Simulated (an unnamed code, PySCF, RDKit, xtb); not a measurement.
# GeSiH6S: a search for the lowest isomer, part 2 of 2

Task: start from the formula GeSiH6S, draw up candidate structures, narrow them down in stages, and characterise the one that lies lowest at 298.15 K.

xtb, the unnamed code and PySCF; isolated molecules.

## 12. The ranking

Energies in kcal/mol from c629a; G adds the thermal terms to the CCSD(T)/def2-TZVP energy. The columns left of the relaxed level are at the tight-binding geometries.

```tsv
label	SMILES	spin	GFN2-xTB	HF/STO-3G	r2SCAN-D4/def2-SVP	PBE0-D3(BJ)/pcseg-1	HF/def2-TZVP	MP2/def2-TZVP	CCSD(T)/def2-TZVP	G	share at equilibrium	T1
c629a	[SiH3][S][GeH3]	singlet	0.0	0.0	0.0	0.0	0.0	0.0	0.0	0.0	100.0 %	0.012
c610a	S[SiH2][GeH3]	singlet	17.0	7.1	8.1	5.8	10.8	10.4	8.8	8.4	< 0.1 %	0.012
c840a	[SiH3][GeH2][SH]	singlet	11.7	8.0	8.9	7.4	12.0	12.1	10.3	9.8	< 0.1 %	0.012
```

Lowest found: c629a, `[SiH3][S][GeH3]`, a singlet of point group Cs. Bond lengths: Ge1–S2 2.239 Å, S2–Si3 2.145 Å, Si3–H4 1.488 Å, Si3–H5 1.493 Å, Si3–H6 1.493 Å, Ge1–H7 1.531 Å, Ge1–H8 1.536 Å, Ge1–H9 1.536 Å. Some angles: Ge1–S2–Si3 98.8°, S2–Ge1–H7 105.4°, S2–Ge1–H8 109.3°, S2–Ge1–H9 109.4°, S2–Si3–H4 106.4°, S2–Si3–H5 111.0°, S2–Si3–H6 111.0°, H7–Ge1–H8 111.3°, H7–Ge1–H9 111.3°, H8–Ge1–H9 110.1°.

```xyz
9

Ge   -0.2564   -1.4276   -1.9285
S     0.7354   -2.6034   -0.3009
Si   -0.3374   -1.8073    1.3771
H     0.2071   -2.4873    2.5838
H    -1.8006   -2.0773    1.2541
H    -0.1388   -0.3318    1.4876
H     0.4112   -1.8892   -3.2268
H    -0.0257    0.0714   -1.6861
H    -1.7609   -1.7367   -1.9356
```

## 13. Density, orbitals and dipole (PBE0/def2-TZVPD)

input.yaml

```yaml
crystal:
  periodic: [false, false, false]
  atoms:
    - symbol: Ge
      position_ang: [-0.256405, -1.427599, -1.928486]
    - symbol: S
      position_ang: [0.735360, -2.603391, -0.300887]
    - symbol: Si
      position_ang: [-0.337423, -1.807317, 1.377062]
    - symbol: H
      position_ang: [0.207052, -2.487274, 2.583792]
    - symbol: H
      position_ang: [-1.800554, -2.077292, 1.254085]
    - symbol: H
      position_ang: [-0.138817, -0.331798, 1.487616]
    - symbol: H
      position_ang: [0.411167, -1.889227, -3.226821]
    - symbol: H
      position_ang: [-0.025659, 0.071409, -1.686146]
    - symbol: H
      position_ang: [-1.760876, -1.736749, -1.935563]
basis:
  gaussian:
    orbitals: def2-TZVPD
hamiltonian:
  xc: pbe0
output: {forces: true, orbitals: {seedname: orbitals}}
```

The run is started by

```console
$ dft run input.yaml --threads 2 --pin off --max-ram 4350MiB --events-out events.jsonl --progress --plain --runs-dir runs
```

Output, cut to the lines that bear on the results:

```text
Warning: RAYON_NUM_THREADS=2 ignored (pool sized by the plan → 2); use --threads N
Functional definition: PBE0
  name "PBE0"
[...]
1343 factors; their error is unknown
[...]
mean field -75316.28781453 eV, -2767.8225259704 hartree, gradient 2.7e-5 eV, S^2 0.000000; 0 other end points of the search recorded, 0 dependent functions left out
[...]
reference -75316.28785656 eV, -2767.8225275151 hartree; 34, 34 occupied and 163, 163 virtual orbitals, 1343 factors
[...]
Atom 4 at    -1.800554    -2.077292     1.254085 Å, force     0.113232     0.018209     0.016877 eV/Å
Atom 5 at    -0.138817    -0.331798     1.487616 Å, force    -0.013693    -0.115108    -0.000661 eV/Å
Atom 6 at     0.411167    -1.889227    -3.226821 Å, force     0.004979    -0.001907    -0.021866 eV/Å
Atom 7 at    -0.025659     0.071409    -1.686146 Å, force    -0.002690     0.011474    -0.013131 eV/Å
Atom 8 at    -1.760876    -1.736749    -1.935563 Å, force    -0.009642     0.004028    -0.013959 eV/Å
Dipole moment:    -0.164057     0.170808    -0.097834 e Å
```

Run time: 6.6 s. Hardware: 2 threads of Arm Neoverse V2, shared host; peak memory 0.59 GiB.

## 14. Frequencies after a tight-binding relaxation (GFN2-xTB)

start.xyz

```xyz
9
c629a
Ge    -0.256405    -1.427599    -1.928486
S      0.735360    -2.603391    -0.300887
Si    -0.337423    -1.807317     1.377062
H      0.207052    -2.487274     2.583792
H     -1.800554    -2.077292     1.254085
H     -0.138817    -0.331798     1.487616
H      0.411167    -1.889227    -3.226821
H     -0.025659     0.071409    -1.686146
H     -1.760876    -1.736749    -1.935563
```

The run is started by

```console
$ xtb start.xyz --gfn 2 --ohess tight
```

Output, cut to the lines that bear on the results:

```text
[...]
         ::                     SUMMARY                     ::
         :::::::::::::::::::::::::::::::::::::::::::::::::::::
         :: total energy             -10.008179454869 Eh    ::
         :: gradient norm              0.000194724355 Eh/a0 ::
         :: HOMO-LUMO gap              4.469381249193 eV    ::
         ::.................................................::
         :: SCC energy               -10.069089145264 Eh    ::
         :: -> isotropic ES            0.017667830308 Eh    ::
         :: -> anisotropic ES          0.001007126843 Eh    ::
         :: -> anisotropic XC          0.002603634950 Eh    ::
         :: -> dispersion             -0.006157080432 Eh    ::
         :: repulsion energy           0.060909690395 Eh    ::
         :: add. restraining           0.000000000000 Eh    ::
         :: total charge               0.000000000000 e     ::
         :::::::::::::::::::::::::::::::::::::::::::::::::::::
[...]
          | TOTAL ENERGY              -10.008179454874 Eh   |
          | TOTAL ENTHALPY             -9.952801062864 Eh   |
          | TOTAL FREE ENERGY          -9.992460088747 Eh   |
          | GRADIENT NORM               0.000194733465 Eh/α |
[...]
```

## 15. Electronic excitations (TD-CAM-B3LYP/def2-SVPD)

An in-house driver calls PySCF's response routines at TD-CAM-B3LYP/def2-SVPD; it has no typed input.

Output:

```text
coarse grid: 34976 points
cycle   1  E = -2767.9397567783  dE = -7.290e-01  |g| = 4.676e-01  |ddm| = 3.060e+00
cycle   2  E = -2767.9450146122  dE = -5.258e-03  |g| = 4.809e-01  |ddm| = 9.521e-01
cycle   3  E = -2767.9801011038  dE = -3.509e-02  |g| = 1.794e-02  |ddm| = 4.827e-01
cycle   4  E = -2767.9802159906  dE = -1.149e-04  |g| = 8.345e-03  |ddm| = 6.566e-02
cycle   5  E = -2767.9802405739  dE = -2.458e-05  |g| = 1.897e-03  |ddm| = 1.636e-02
cycle   6  E = -2767.9802418666  dE = -1.293e-06  |g| = 4.495e-04  |ddm| = 4.086e-03
final grid: 68944 points
cycle   7  E = -2767.9802328671  dE = -6.536e-08  |g| = 3.901e-04  |ddm| = 1.606e-03
cycle   8  E = -2767.9802328786  dE = -1.146e-08  |g| = 3.608e-04  |ddm| = 1.065e-03
cycle   9  E = -2767.9802329087  dE = -3.012e-08  |g| = 1.695e-05  |ddm| = 4.939e-04
cycle  10  E = -2767.9802329089  dE = -1.833e-10  |g| = 8.954e-06  |ddm| = 4.614e-05
converged SCF energy = -2767.9802329089

Static polarisability (au): isotropic 81.602, principal 69.087 77.337 98.381

Singlet excitations
state   eV       nm        f      main configurations
  1   5.6479    219.5   0.01394   H->L 0.90
  2   6.0853    203.7   0.00613   H->L+1 0.76, H->L+2 0.14
  3   6.5565    189.1   0.00003   H->L+3 0.93
  4   6.8364    181.4   0.00286   H->L+2 0.71, H->L+1 0.17
  5   7.2063    172.0   0.03450   H->L+4 0.49, H-1->L 0.38
  6   7.3721    168.2   0.08662   H-1->L 0.38, H-1->L+1 0.22, H->L+4 0.19
  7   7.7178    160.6   0.00105   H->L+5 0.84
  8   7.7482    160.0   0.00038   H-2->L 0.44, H-1->L+1 0.30, H->L+4 0.10

Triplet excitations (Tamm-Dancoff, eV): 5.2025 5.7695 6.3874
```

The roots found:

```tsv
excited state	energy (eV)	strength
1	5.648	0.0139
2	6.085	0.0061
3	6.556	0.0000
4	6.836	0.0029
5	7.206	0.0345
6	7.372	0.0866
7	7.718	0.0010
8	7.748	0.0004
```

## 16. NMR shieldings (GIAO PBE0/pcSseg-1)

An in-house driver calls PySCF's response routines at GIAO PBE0/pcSseg-1; it has no typed input.

Output:

```text
coarse grid: 34976 points
cycle   1  E = -2767.4901670704  dE = -7.444e-01  |g| = 8.767e-01  |ddm| = 2.759e+00
cycle   2  E = -2767.4585380179  dE =  3.163e-02  |g| = 9.148e-01  |ddm| = 1.050e+00
cycle   3  E = -2767.5460824094  dE = -8.754e-02  |g| = 8.978e-02  |ddm| = 7.009e-01
cycle   4  E = -2767.5475823844  dE = -1.500e-03  |g| = 2.581e-02  |ddm| = 1.279e-01
cycle   5  E = -2767.5477807645  dE = -1.984e-04  |g| = 3.023e-03  |ddm| = 3.846e-02
cycle   6  E = -2767.5477828055  dE = -2.041e-06  |g| = 1.016e-03  |ddm| = 4.660e-03
final grid: 68944 points
cycle   7  E = -2767.5478036276  dE =  2.495e-08  |g| = 1.112e-03  |ddm| = 2.669e-03
cycle   8  E = -2767.5478035469  dE =  8.064e-08  |g| = 1.307e-03  |ddm| = 2.792e-03
cycle   9  E = -2767.5478039529  dE = -4.060e-07  |g| = 9.128e-05  |ddm| = 1.440e-03
cycle  10  E = -2767.5478039541  dE = -1.173e-09  |g| = 5.315e-06  |ddm| = 7.607e-05
cycle  11  E = -2767.5478039541  dE =  3.638e-12  |g| = 8.897e-07  |ddm| = 7.123e-06
converged SCF energy = -2767.5478039541

GIAO shielding tensors (ppm)
atom      isotropic    diamagn.    paramagn.     s11        s22        s33       span
  0 Ge    1483.132    2758.121   -1274.989   1370.888   1438.379   1640.130    269.243
  1 S      843.895    1058.547    -214.652    826.416    831.825    873.446     47.030
  2 Si     399.361     878.381    -479.020    354.631    378.109    465.344    110.713
  3 H       26.504      27.610      -1.106     22.708     23.911     32.894     10.186
  4 H       26.699      28.507      -1.808     22.784     24.731     32.583      9.799
  5 H       26.701      29.500      -2.799     22.787     24.742     32.574      9.787
  6 H       26.553      27.975      -1.422     19.685     21.759     38.216     18.531
  7 H       26.649      29.596      -2.947     20.032     22.269     37.646     17.614
  8 H       26.649      28.749      -2.101     20.031     22.270     37.645     17.615
```

Isotropic shieldings, averaged over atoms that the bond graph makes equivalent (absolute, not shifts):

```tsv
atoms	shielding (ppm)
Ge1	1483.1
S2	843.9
Si3	399.4
H4, H5, H6	26.63
H7, H8, H9	26.62
```

## 17. The cation at the same geometry (PBE0/def2-TZVPD)

input.yaml, as its differences from that of step 13:

```diff
@@ -22,6 +22,5 @@
 basis:
-  gaussian:
-    orbitals: def2-TZVPD
-hamiltonian:
-  xc: pbe0
-output: {forces: true, orbitals: {seedname: orbitals}}
+  gaussian: {orbitals: def2-TZVPD}
+magnetization: {spin_polarized: true, initial_magnetization: 1}
+total_charge: 1
+hamiltonian: {xc: pbe0}
```

The run is started by

```console
$ dft run input.yaml --threads 2 --pin off --max-ram 4350MiB --events-out events.jsonl --progress --plain --runs-dir runs
```

Output, cut to the lines that bear on the results:

```text
Warning: RAYON_NUM_THREADS=2 ignored (pool sized by the plan → 2); use --threads N
[... 2 set-up lines as earlier in the session ...]
[...]
1343 factors; their error is unknown
[...]
mean field -75306.97342254 eV, -2767.4802283783 hartree, gradient 7.3e-5 eV, S^2 0.756445; 2 other end points of the search recorded, 0 dependent functions left out
reference -75306.97346005 eV, -2767.4802297567 hartree; 34, 33 occupied and 163, 164 virtual orbitals, 1343 factors
Total energy: -75306.97346005 eV, -2767.4802297567 hartree
```

Wall time 11 s (2 threads of Arm Neoverse V2, shared host); peak memory 0.78 GiB.

Difference from the parent: 9.31 eV.

## 18. The anion at the same geometry (PBE0/def2-TZVPD)

input.yaml

```yaml
crystal:
  periodic: [false, false, false]
  atoms:
    - {symbol: Ge, position_ang: [-0.256405, -1.427599, -1.928486]}
    - {symbol: S, position_ang: [0.735360, -2.603391, -0.300887]}
    - {symbol: Si, position_ang: [-0.337423, -1.807317, 1.377062]}
    - {symbol: H, position_ang: [0.207052, -2.487274, 2.583792]}
    - {symbol: H, position_ang: [-1.800554, -2.077292, 1.254085]}
    - {symbol: H, position_ang: [-0.138817, -0.331798, 1.487616]}
    - {symbol: H, position_ang: [0.411167, -1.889227, -3.226821]}
    - {symbol: H, position_ang: [-0.025659, 0.071409, -1.686146]}
    - {symbol: H, position_ang: [-1.760876, -1.736749, -1.935563]}
basis:
  gaussian: {orbitals: def2-TZVPD}
total_charge: -1
magnetization: {spin_polarized: true, initial_magnetization: 1}
hamiltonian: {xc: pbe0}
scf: {lower_state_search: off}
```

The run is started by

```console
$ dft run input.yaml --threads 2 --pin off --max-ram 4350MiB --events-out events.jsonl --progress --plain --runs-dir runs
```

Output, cut to the lines that bear on the results:

```text
Warning: RAYON_NUM_THREADS=2 ignored (pool sized by the plan → 2); use --threads N
[... 2 set-up lines as earlier in the session ...]
[...]
1343 factors; their error is unknown
[...]
mean field -75315.53817435 eV, -2767.7949772021 hartree, gradient 6.1e-6 eV, S^2 0.751556; 0 other end points of the search recorded, 0 dependent functions left out
reference -75315.53822849 eV, -2767.7949791915 hartree; 35, 34 occupied and 162, 163 virtual orbitals, 1343 factors
Total energy: -75315.53822849 eV, -2767.7949791915 hartree
Checks for a lower state left out: stability, starts, cluster_reference, orbital_swaps, neighbouring_geometries, increment
```

Run time: 8.4 s. Hardware: 2 threads of Arm Neoverse V2, shared host; peak memory 0.69 GiB.

Parent less the species with the added electron: -0.75 eV. The extra electron isn't bound at this geometry, so the number measures the basis, not the molecule.

## 19. The triplet at the same geometry (PBE0/def2-TZVPD)

input.yaml, as its differences from that of step 18:

```diff
@@ -13,6 +13,8 @@
 basis:
-  gaussian: {orbitals: def2-TZVPD}
-total_charge: -1
-magnetization: {spin_polarized: true, initial_magnetization: 1}
-hamiltonian: {xc: pbe0}
-scf: {lower_state_search: off}
+  gaussian:
+    orbitals: def2-TZVPD
+magnetization:
+  spin_polarized: true
+  initial_magnetization: 2
+hamiltonian:
+  xc: {name: PBE0}
```

The run is started by

```console
$ dft run input.yaml --threads 2 --pin off --max-ram 4350MiB --events-out events.jsonl --progress --plain --runs-dir runs
```

Output, cut to the lines that bear on the results:

```text
Warning: RAYON_NUM_THREADS=2 ignored (pool sized by the plan → 2); use --threads N
[... 2 set-up lines as earlier in the session ...]
[...]
1343 factors; their error is unknown
[...]
mean field -75311.14240915 eV, -2767.6334358103 hartree, gradient 1.7e-5 eV, S^2 2.006566; 7 other end points of the search recorded, 0 dependent functions left out
reference -75311.14246491 eV, -2767.6334378597 hartree; 35, 33 occupied and 162, 164 virtual orbitals, 1343 factors
Total energy: -75311.14246491 eV, -2767.6334378597 hartree
```

Wall time 20 s (2 threads of Arm Neoverse V2, shared host); peak memory 0.78 GiB.

It lies 5.15 eV above the singlet.

## 20. Results

The summary covers parts 1 to 2.

```
                                                      quantity                                                                               value
                                        lowest structure found                                                        [SiH3][S][GeH3], singlet, Cs
                                                 next finalist                                    S[SiH2][GeH3], singlet, 8.4 kcal/mol higher in G
                     share at equilibrium, among the finalists                                                                             100.0 %
                                                        funnel  23 starts, 20 minima at GFN2-xTB, 9 screening runs, 1 rescued, 3 relaxed, 3 ranked
harmonic wavenumbers, lowest and highest (PBE0-D3(BJ)/pcseg-1)                                                                    50 and 2275 cm⁻¹
                           rotational constants, same geometry                                                       0.2857, 0.06058, 0.05187 cm⁻¹
                               dipole moment (PBE0/def2-TZVPD)                                                                              1.23 D
                                 HOMO energy (PBE0/def2-TZVPD)                                                                            -7.36 eV
                                 LUMO energy (PBE0/def2-TZVPD)                                                                            -0.51 eV
                               HOMO–LUMO gap (PBE0/def2-TZVPD)                                                                             6.85 eV
                    lowest excitation (TD-CAM-B3LYP/def2-SVPD)                                                                 5.65 eV (f = 0.014)
                  strongest of the states computed, same level                                                                 7.37 eV (f = 0.087)
           lowest triplet excitation, same level, Tamm-Dancoff                                                                             5.20 eV
                                    vertical ionisation energy                                                                             9.31 eV
                                    vertical electron affinity                                  -0.75 eV (unbound: the value depends on the basis)
                                 vertical triplet less singlet                                                                            +5.15 eV
```

The lowest structure found is `[SiH3][S][GeH3]`. The margin of 8.4 kcal/mol over the next finalist is beyond the usual error of the last level; it says nothing of structures that weren't ranked. GFN2-xTB, HF/STO-3G, r2SCAN-D4/def2-SVP, PBE0-D3(BJ)/pcseg-1, HF/def2-TZVP and MP2/def2-TZVP already put its bonding pattern lowest among the structures in one piece. Lowest found is not proven lowest: the search is finite, and each finalist counts with one conformer. Patterns outside the rules of the enumeration were met only by chance. The lowest isomer need not be the one that is made and kept in a bottle, which depends on barriers.
